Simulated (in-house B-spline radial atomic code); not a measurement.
**Os³⁴⁺: binding energies from hole states**

How tightly is each shell of Os³⁴⁺ bound, and how much do the other electrons relax when one leaves?

The numbers are computed with in-house B-spline radial atomic code version 1 (Dirac-Hartree-Fock, average of configuration, Fermi nucleus, basis-set limit), except any that are marked as measured or tabulated.

### Step 1. The atom as given

- element: osmium (Z = 76)
- charge: +34
- electrons: 42
- configuration: [Kr] 4d6
- Hamiltonian: Dirac-Coulomb
- nucleus: Fermi, rms radius 5.413 fm

Outer shells as boxes (Hund's rule):

[Kr] 4d6
```
[Kr] core
4d [↑↓][↑ ][↑ ][↑ ][↑ ]
```

The boxes draw the filling by Hund's rule, which heavy ions in jj coupling don't follow; these runs average over all states of the configuration.

Input settings:

```ini
Z = 76
electrons = 42.0
configuration = [Kr] 4d6
hamiltonian = dirac
method = hf
spin_polarised = False
nucleus = fermi
rms_radius = 5.4126
mass_number = 192
atomic_mass = 191.961478765
speed_of_light = 137.035999084
```

This reference run was done before. Its total energy is -16634.029091 hartree, and its levels are (the highest eight at most):

```
orbital  occupation  energy (eV)  <r> (bohr)
  3p3/2           4     -3857.63      0.1962
  3d3/2           4     -3433.23      0.1716
  3d5/2           6     -3359.34      0.1760
  4s1/2           2     -1893.10      0.3995
  4p1/2           2     -1777.05      0.3981
  4p3/2           4     -1675.86      0.4206
  4d3/2         2.4     -1496.67      0.4129
  4d5/2         3.6     -1475.83      0.4196
```

### Step 2. The 1s hole

Settings: those of step 1 with these lines changed.

```diff
@@ -1,4 +1,4 @@
 Z = 76
-electrons = 42.0
-configuration = [Kr] 4d6
+electrons = 41.0
+configuration = 1s1 2s2 2p6 3s2 3p6 3d10 4s2 4p6 4d6
 hamiltonian = dirac
```

From the run's result record (rounded, not every field):

```text
status: converged
scf [iteration, energy, orbital gradient]:
  - [1, -13730.8340143, 8.13]
  - [2, -13848.6740175, 1.49]
  - [3, -13852.9741495, 0.599]
  - [4, -13853.6728742, 0.24]
  - [5, -13853.8025994, 0.0483]
  - [6, -13853.8078217, 0.000545]
  - [7, -13853.8078225, 1.89e-05]
  - [8, -13853.8078225, 2.04e-07]
energy [hartree]: {"total": -13853.8078225, "kinetic": 15616.082133, "nuclear": -33040.1526676, "coulomb": 3791.20000914, "exact_exchange": -220.937296977}
breit [hartree]: {"gaunt": 10.73748, "retardation": -1.432986, "frequency_dependence": -0.2123694}
qed [hartree]: {"self_energy": 9.536729, "uehling": -1.781955, "wichmann_kroll": 0.0736203}
recoil [hartree]: 0.02664965
total_with_corrections [hartree]: -13836.8606568
orbitals [hartree, bohr; first row names the columns]:
  - ["name", "occ", "eps", "<r>"]
  - ["1s1/2", 1.0, -2831.6335, 0.017696]
  - ["2s1/2", 2.0, -545.28695, 0.07347]
  - ["2p1/2", 2.0, -527.06328, 0.060467]
  - ["2p3/2", 4.0, -468.08378, 0.068634]
  - ["3s1/2", 2.0, -169.67236, 0.18918]
  - ["3p1/2", 2.0, -160.78318, 0.17886]
  - ["3p3/2", 4.0, -147.45189, 0.19316]
  - ["3d3/2", 4.0, -131.77417, 0.16856]
  - ["3d5/2", 6.0, -128.87785, 0.173]
  - ["4s1/2", 2.0, -72.555135, 0.3932]
  - ["4p1/2", 2.0, -68.424119, 0.39038]
  - ["4p3/2", 4.0, -64.485887, 0.41278]
  - ["4d3/2", 2.4, -57.809991, 0.4041]
  - ["4d5/2", 3.6, -56.985444, 0.41081]
sum_r [bohr^k]: {"-1": 434.7598, "1": 9.448095, "2": 3.322298}
energy_minus_base [hartree]: 2780.22127
energy_minus_base_with_corrections [hartree]: 2766.14203
```

It took 0.45 s on 1 thread, shared host.

energy_minus_base is the energy less that of the reference run.

Radial density 4πr²n(r) and radial functions P(r) = rR(r):

| r (bohr) | 4πr²n | 1s1/2 | 4d5/2 |
| --- | --- | --- | --- |
| 0.00137 | 8.397 | 2.3350 | 0.0000 |
| 0.00197 | 14.03 | 3.0197 | 0.0001 |
| 0.00285 | 22.69 | 3.8421 | 0.0003 |
| 0.00411 | 34.43 | 4.7366 | 0.0010 |
| 0.00593 | 48.12 | 5.5988 | 0.0027 |
| 0.00855 | 60.15 | 6.2251 | 0.0075 |
| 0.0123 | 66.06 | 6.3429 | 0.0199 |
| 0.0178 | 67.46 | 5.6919 | 0.0517 |
| 0.0257 | 79.46 | 4.2580 | 0.1256 |
| 0.0370 | 114.3 | 2.4684 | 0.2789 |
| 0.0534 | 141.2 | 0.9890 | 0.5510 |
| 0.0770 | 121.2 | 0.2407 | 0.9060 |
| 0.111 | 114.4 | 0.0307 | 1.1106 |
| 0.160 | 125.9 | -0.0005 | 0.7205 |
| 0.231 | 67.50 | -0.0023 | -0.4609 |
| 0.334 | 50.43 | 0.0001 | -1.6338 |
| 0.481 | 35.53 | 0.0009 | -1.5764 |
| 0.694 | 4.729 | 0.0003 | -0.6367 |
| 1.00 | 0.07169 | 0.0000 | -0.0892 |
| 1.44 | 5.884e-05 | 0.0000 | -0.0029 |

Clear maxima of the radial density (full grid of the record): 0.053, 0.13 bohr.

### Step 3. The 2s hole

Settings: those of step 2 with these lines changed.

```diff
@@ -2,3 +2,3 @@
 electrons = 41.0
-configuration = 1s1 2s2 2p6 3s2 3p6 3d10 4s2 4p6 4d6
+configuration = 1s2 2s1 2p6 3s2 3p6 3d10 4s2 4p6 4d6
 hamiltonian = dirac
```

From the record:

```text
status: converged
scf [iteration, energy, orbital gradient]:
  - [1, -15986.2258843, 8.11]
  - [2, -16098.8553069, 1.6]
  - [3, -16102.8416295, 0.625]
  - [4, -16103.4926824, 0.245]
  - [5, -16103.6143622, 0.0529]
  - [6, -16103.6191629, 0.0006]
  - [7, -16103.6191638, 1.83e-05]
  - [8, -16103.6191638, 1.84e-07]
energy [hartree]: {"total": -16103.6191638, "kinetic": 18272.7821564, "nuclear": -38030.3167311, "coulomb": 3909.75563812, "exact_exchange": -255.840227246}
breit [hartree]: {"gaunt": 19.77443, "retardation": -2.10391, "frequency_dependence": -0.399842}
qed [hartree]: {"self_energy": 14.66789, "uehling": -2.838515, "wichmann_kroll": 0.1174789}
recoil [hartree]: 0.02869728
total_with_corrections [hartree]: -16074.3729385
orbitals [hartree, bohr; first row names the columns]:
  - ["name", "occ", "eps", "<r>"]
  - ["1s1/2", 2.0, -2796.3326, 0.017735]
  - ["2s1/2", 1.0, -541.60426, 0.074169]
  - ["2p1/2", 2.0, -519.80403, 0.061088]
  - ["2p3/2", 4.0, -462.8299, 0.069187]
  - ["3s1/2", 2.0, -168.762, 0.1899]
  - ["3p1/2", 2.0, -159.71992, 0.17995]
  - ["3p3/2", 4.0, -146.71735, 0.19406]
  - ["3d3/2", 4.0, -131.61259, 0.16903]
  - ["3d5/2", 6.0, -128.76425, 0.1734]
  - ["4s1/2", 2.0, -72.305, 0.39446]
  - ["4p1/2", 2.0, -68.13243, 0.39202]
  - ["4p3/2", 4.0, -64.279472, 0.41411]
  - ["4d3/2", 2.4, -57.760874, 0.40464]
  - ["4d5/2", 3.6, -56.949627, 0.41125]
sum_r [bohr^k]: {"-1": 500.4321, "1": 9.422065, "2": 3.334402}
energy_minus_base [hartree]: 530.409927
energy_minus_base_with_corrections [hartree]: 528.629751
```

It took 0.41 s on 1 thread, shared host.

### Step 4. The 2p1/2 hole

In configurations, a minus sign after the shell means j = l − 1/2 and a plus sign j = l + 1/2; the count of electrons follows.

Settings: those of step 3 with these lines changed.

```diff
@@ -2,3 +2,3 @@
 electrons = 41.0
-configuration = 1s2 2s1 2p6 3s2 3p6 3d10 4s2 4p6 4d6
+configuration = 1s2 2s2 2p-1 2p+4 3s2 3p6 3d10 4s2 4p6 4d6
 hamiltonian = dirac
```

From the record:

```text
status: converged
scf [iteration, energy, orbital gradient]:
  - [1, -16006.7652722, 8.12]
  - [2, -16120.4703346, 1.53]
  - [3, -16124.5205689, 0.606]
  - [4, -16125.1819963, 0.24]
  - [5, -16125.3055728, 0.051]
  - [6, -16125.3104523, 0.000604]
  - [7, -16125.3104532, 1.98e-05]
  - [8, -16125.3104532, 1.84e-07]
energy [hartree]: {"total": -16125.3104532, "kinetic": 18304.3931465, "nuclear": -38065.5739733, "coulomb": 3892.38755597, "exact_exchange": -256.517182305}
breit [hartree]: {"gaunt": 18.97373, "retardation": -1.993378, "frequency_dependence": -0.3872881}
qed [hartree]: {"self_energy": 15.53195, "uehling": -2.997808, "wichmann_kroll": 0.1237443}
recoil [hartree]: 0.03077287
total_with_corrections [hartree]: -16096.0287364
orbitals [hartree, bohr; first row names the columns]:
  - ["name", "occ", "eps", "<r>"]
  - ["1s1/2", 2.0, -2799.5849, 0.017722]
  - ["2s1/2", 2.0, -541.32808, 0.073889]
  - ["2p1/2", 1.0, -522.4427, 0.061307]
  - ["2p3/2", 4.0, -464.62356, 0.069067]
  - ["3s1/2", 2.0, -169.06039, 0.1898]
  - ["3p1/2", 2.0, -159.65241, 0.17975]
  - ["3p3/2", 4.0, -146.91111, 0.19383]
  - ["3d3/2", 4.0, -131.545, 0.16906]
  - ["3d5/2", 6.0, -128.89228, 0.17317]
  - ["4s1/2", 2.0, -72.381509, 0.39412]
  - ["4p1/2", 2.0, -68.121968, 0.392]
  - ["4p3/2", 4.0, -64.332865, 0.41377]
  - ["4d3/2", 2.4, -57.745802, 0.40471]
  - ["4d5/2", 3.6, -56.984754, 0.41095]
sum_r [bohr^k]: {"-1": 500.8981, "1": 9.428533, "2": 3.332343}
energy_minus_base [hartree]: 508.718637
energy_minus_base_with_corrections [hartree]: 506.973953
```

Wall time 0.39 s (1 thread, shared host).

### Step 5. The 2p3/2 hole

Settings: those of step 4 with these lines changed.

```diff
@@ -2,3 +2,3 @@
 electrons = 41.0
-configuration = 1s2 2s2 2p-1 2p+4 3s2 3p6 3d10 4s2 4p6 4d6
+configuration = 1s2 2s2 2p-2 2p+3 3s2 3p6 3d10 4s2 4p6 4d6
 hamiltonian = dirac
```

From the record:

```text
status: converged
scf [iteration, energy, orbital gradient]:
  - [1, -16063.7985276, 8.1]
  - [2, -16176.7527554, 1.5]
  - [3, -16180.7595753, 0.586]
  - [4, -16181.414209, 0.234]
  - [5, -16181.5365615, 0.0487]
  - [6, -16181.5413901, 0.000602]
  - [7, -16181.541391, 1.97e-05]
  - [8, -16181.541391, 1.95e-07]
energy [hartree]: {"total": -16181.541391, "kinetic": 18499.6250828, "nuclear": -38327.8264779, "coulomb": 3904.73561828, "exact_exchange": -258.075614224}
breit [hartree]: {"gaunt": 19.58468, "retardation": -1.993364, "frequency_dependence": -0.3099159}
qed [hartree]: {"self_energy": 15.47747, "uehling": -3.012115, "wichmann_kroll": 0.1244236}
recoil [hartree]: 0.03042167
total_with_corrections [hartree]: -16151.6397923
orbitals [hartree, bohr; first row names the columns]:
  - ["name", "occ", "eps", "<r>"]
  - ["1s1/2", 2.0, -2796.9931, 0.017727]
  - ["2s1/2", 2.0, -540.70183, 0.073937]
  - ["2p1/2", 2.0, -520.96691, 0.06106]
  - ["2p3/2", 3.0, -464.10931, 0.06947]
  - ["3s1/2", 2.0, -168.97135, 0.18989]
  - ["3p1/2", 2.0, -159.82158, 0.17985]
  - ["3p3/2", 4.0, -146.69309, 0.19382]
  - ["3d3/2", 4.0, -131.69448, 0.16889]
  - ["3d5/2", 6.0, -128.71572, 0.17345]
  - ["4s1/2", 2.0, -72.356919, 0.39425]
  - ["4p1/2", 2.0, -68.159371, 0.39187]
  - ["4p3/2", 4.0, -64.275699, 0.41408]
  - ["4d3/2", 2.4, -57.783378, 0.40446]
  - ["4d5/2", 3.6, -56.939975, 0.4113]
sum_r [bohr^k]: {"-1": 504.3489, "1": 9.424829, "2": 3.333924}
energy_minus_base [hartree]: 452.4877
energy_minus_base_with_corrections [hartree]: 451.362897
```

Wall time 0.39 s (1 thread, shared host).

### Step 6. The 3s hole

Settings: those of step 5 with these lines changed.

```diff
@@ -2,3 +2,3 @@
 electrons = 41.0
-configuration = 1s2 2s2 2p-2 2p+3 3s2 3p6 3d10 4s2 4p6 4d6
+configuration = 1s2 2s2 2p6 3s1 3p6 3d10 4s2 4p6 4d6
 hamiltonian = dirac
```

From the record:

```text
status: converged
scf [iteration, energy, orbital gradient]:
  - [1, -16366.3666811, 7.82]
  - [2, -16466.420002, 1.42]
  - [3, -16469.7305998, 0.571]
  - [4, -16470.2755264, 0.231]
  - [5, -16470.3785899, 0.0444]
  - [6, -16470.382507, 0.000652]
  - [7, -16470.3825079, 1.73e-05]
  - [8, -16470.3825079, 1.95e-07]
energy [hartree]: {"total": -16470.3825079, "kinetic": 18753.401788, "nuclear": -38951.5557362, "coulomb": 3994.96058672, "exact_exchange": -267.189146394}
breit [hartree]: {"gaunt": 20.6989, "retardation": -2.183295, "frequency_dependence": -0.3893735}
qed [hartree]: {"self_energy": 15.339, "uehling": -2.967963, "wichmann_kroll": 0.1226874}
recoil [hartree]: 0.02953732
total_with_corrections [hartree]: -16439.7330163
orbitals [hartree, bohr; first row names the columns]:
  - ["name", "occ", "eps", "<r>"]
  - ["1s1/2", 2.0, -2788.2584, 0.017734]
  - ["2s1/2", 2.0, -536.23666, 0.074231]
  - ["2p1/2", 2.0, -515.01092, 0.061343]
  - ["2p3/2", 4.0, -458.57201, 0.069476]
  - ["3s1/2", 1.0, -168.04002, 0.19148]
  - ["3p1/2", 2.0, -158.12968, 0.1811]
  - ["3p3/2", 4.0, -145.31346, 0.19533]
  - ["3d3/2", 4.0, -130.2312, 0.17055]
  - ["3d5/2", 6.0, -127.47637, 0.17491]
  - ["4s1/2", 2.0, -72.028083, 0.39535]
  - ["4p1/2", 2.0, -67.846151, 0.39364]
  - ["4p3/2", 4.0, -64.018598, 0.41572]
  - ["4d3/2", 2.4, -57.502276, 0.40661]
  - ["4d5/2", 3.6, -56.707343, 0.41315]
sum_r [bohr^k]: {"-1": 512.5553, "1": 9.35522, "2": 3.331997}
energy_minus_base [hartree]: 163.646583
energy_minus_base_with_corrections [hartree]: 163.269673
```

Wall time 0.41 s (1 thread, shared host).

### Step 7. The 3p1/2 hole

Settings: those of step 6 with these lines changed.

```diff
@@ -2,3 +2,3 @@
 electrons = 41.0
-configuration = 1s2 2s2 2p6 3s1 3p6 3d10 4s2 4p6 4d6
+configuration = 1s2 2s2 2p6 3s2 3p-1 3p+4 3d10 4s2 4p6 4d6
 hamiltonian = dirac
```

From the record:

```text
status: converged
scf [iteration, energy, orbital gradient]:
  - [1, -16375.5686203, 7.84]
  - [2, -16475.9902008, 1.46]
  - [3, -16479.265871, 0.594]
  - [4, -16479.8067962, 0.241]
  - [5, -16479.9095951, 0.0443]
  - [6, -16479.9134383, 0.000642]
  - [7, -16479.9134393, 1.86e-05]
  - [8, -16479.9134393, 2.73e-07]
energy [hartree]: {"total": -16479.9134393, "kinetic": 18766.2878256, "nuclear": -38967.8585445, "coulomb": 3989.31276715, "exact_exchange": -267.655487472}
breit [hartree]: {"gaunt": 20.54228, "retardation": -2.162491, "frequency_dependence": -0.3897956}
qed [hartree]: {"self_energy": 15.53697, "uehling": -3.004121, "wichmann_kroll": 0.1240995}
recoil [hartree]: 0.02998392
total_with_corrections [hartree]: -16449.2365156
orbitals [hartree, bohr; first row names the columns]:
  - ["name", "occ", "eps", "<r>"]
  - ["1s1/2", 2.0, -2788.853, 0.017733]
  - ["2s1/2", 2.0, -536.69077, 0.074153]
  - ["2p1/2", 2.0, -515.09179, 0.061397]
  - ["2p3/2", 4.0, -458.91489, 0.069458]
  - ["3s1/2", 2.0, -167.62831, 0.19088]
  - ["3p1/2", 1.0, -158.74315, 0.18175]
  - ["3p3/2", 4.0, -145.6815, 0.19518]
  - ["3d3/2", 4.0, -130.08906, 0.17044]
  - ["3d5/2", 6.0, -127.66272, 0.17481]
  - ["4s1/2", 2.0, -72.108779, 0.39552]
  - ["4p1/2", 2.0, -67.787522, 0.39325]
  - ["4p3/2", 4.0, -64.054013, 0.41554]
  - ["4d3/2", 2.4, -57.51038, 0.40653]
  - ["4d5/2", 3.6, -56.731546, 0.41296]
sum_r [bohr^k]: {"-1": 512.7703, "1": 9.361272, "2": 3.333011}
energy_minus_base [hartree]: 154.115651
energy_minus_base_with_corrections [hartree]: 153.766174
```

It took 0.39 s on 1 thread, shared host.

### Step 8. The 3p3/2 hole

Settings: those of step 7 with these lines changed.

```diff
@@ -2,3 +2,3 @@
 electrons = 41.0
-configuration = 1s2 2s2 2p6 3s2 3p-1 3p+4 3d10 4s2 4p6 4d6
+configuration = 1s2 2s2 2p6 3s2 3p-2 3p+3 3d10 4s2 4p6 4d6
 hamiltonian = dirac
```

From the record:

```text
status: converged
scf [iteration, energy, orbital gradient]:
  - [1, -16389.6983599, 7.8]
  - [2, -16488.7076848, 1.3]
  - [3, -16491.9197407, 0.528]
  - [4, -16492.4500418, 0.213]
  - [5, -16492.5507502, 0.042]
  - [6, -16492.5545291, 0.000737]
  - [7, -16492.55453, 1.73e-05]
  - [8, -16492.55453, 2.15e-07]
energy [hartree]: {"total": -16492.55453, "kinetic": 18810.4139686, "nuclear": -39031.0906677, "coulomb": 3996.49124085, "exact_exchange": -268.369071759}
breit [hartree]: {"gaunt": 20.66875, "retardation": -2.162093, "frequency_dependence": -0.3699276}
qed [hartree]: {"self_energy": 15.52694, "uehling": -3.007847, "wichmann_kroll": 0.1242747}
recoil [hartree]: 0.02988012
total_with_corrections [hartree]: -16461.7445514
orbitals [hartree, bohr; first row names the columns]:
  - ["name", "occ", "eps", "<r>"]
  - ["1s1/2", 2.0, -2788.2134, 0.017734]
  - ["2s1/2", 2.0, -536.36914, 0.074169]
  - ["2p1/2", 2.0, -515.03558, 0.061337]
  - ["2p3/2", 4.0, -458.46116, 0.069536]
  - ["3s1/2", 2.0, -167.49264, 0.19092]
  - ["3p1/2", 2.0, -158.36071, 0.1811]
  - ["3p3/2", 3.0, -145.62056, 0.19608]
  - ["3d3/2", 4.0, -130.22958, 0.17059]
  - ["3d5/2", 6.0, -127.32927, 0.1749]
  - ["4s1/2", 2.0, -72.081002, 0.39569]
  - ["4p1/2", 2.0, -67.850559, 0.39364]
  - ["4p3/2", 4.0, -63.986501, 0.41516]
  - ["4d3/2", 2.4, -57.495851, 0.40665]
  - ["4d5/2", 3.6, -56.691659, 0.41329]
sum_r [bohr^k]: {"-1": 513.6023, "1": 9.351821, "2": 3.330432}
energy_minus_base [hartree]: 141.474561
energy_minus_base_with_corrections [hartree]: 141.258138
```

Run time: 0.39 s. Hardware: 1 thread, shared host.

### Step 9. Binding energies

| hole | ΔSCF (eV) | with Breit, QED, recoil (eV) | −ε of the parent (eV) | −ε less ΔSCF (eV) |
| --- | --- | --- | --- | --- |
| 1s | 75653.7 | 75270.6 | 75717.8 | 64.14 |
| 2s | 14433.2 | 14384.7 | 14461.4 | 28.21 |
| 2p1/2 | 13842.9 | 13795.5 | 13875.7 | 32.80 |
| 2p3/2 | 12312.8 | 12282.2 | 12342.3 | 29.49 |
| 3s | 4453.05 | 4442.79 | 4461.20 | 8.14 |
| 3p1/2 | 4193.70 | 4184.19 | 4202.70 | 9.00 |
| 3p3/2 | 3849.72 | 3843.83 | 3857.63 | 7.91 |

**Reading.** Koopmans' values overshoot, as they freeze the orbitals; relaxation lowers the cost by 64.1 eV for 1s and 7.91 eV for 3p3/2. The difference of the 1s and 2p3/2 holes gives a Kα1 line at 62988.3 eV for this charge state (with Breit, QED and recoil). The spin-orbit splitting of the 2p hole is 1513.25 eV with those corrections. Values are for the free ion, measured from the vacuum level.
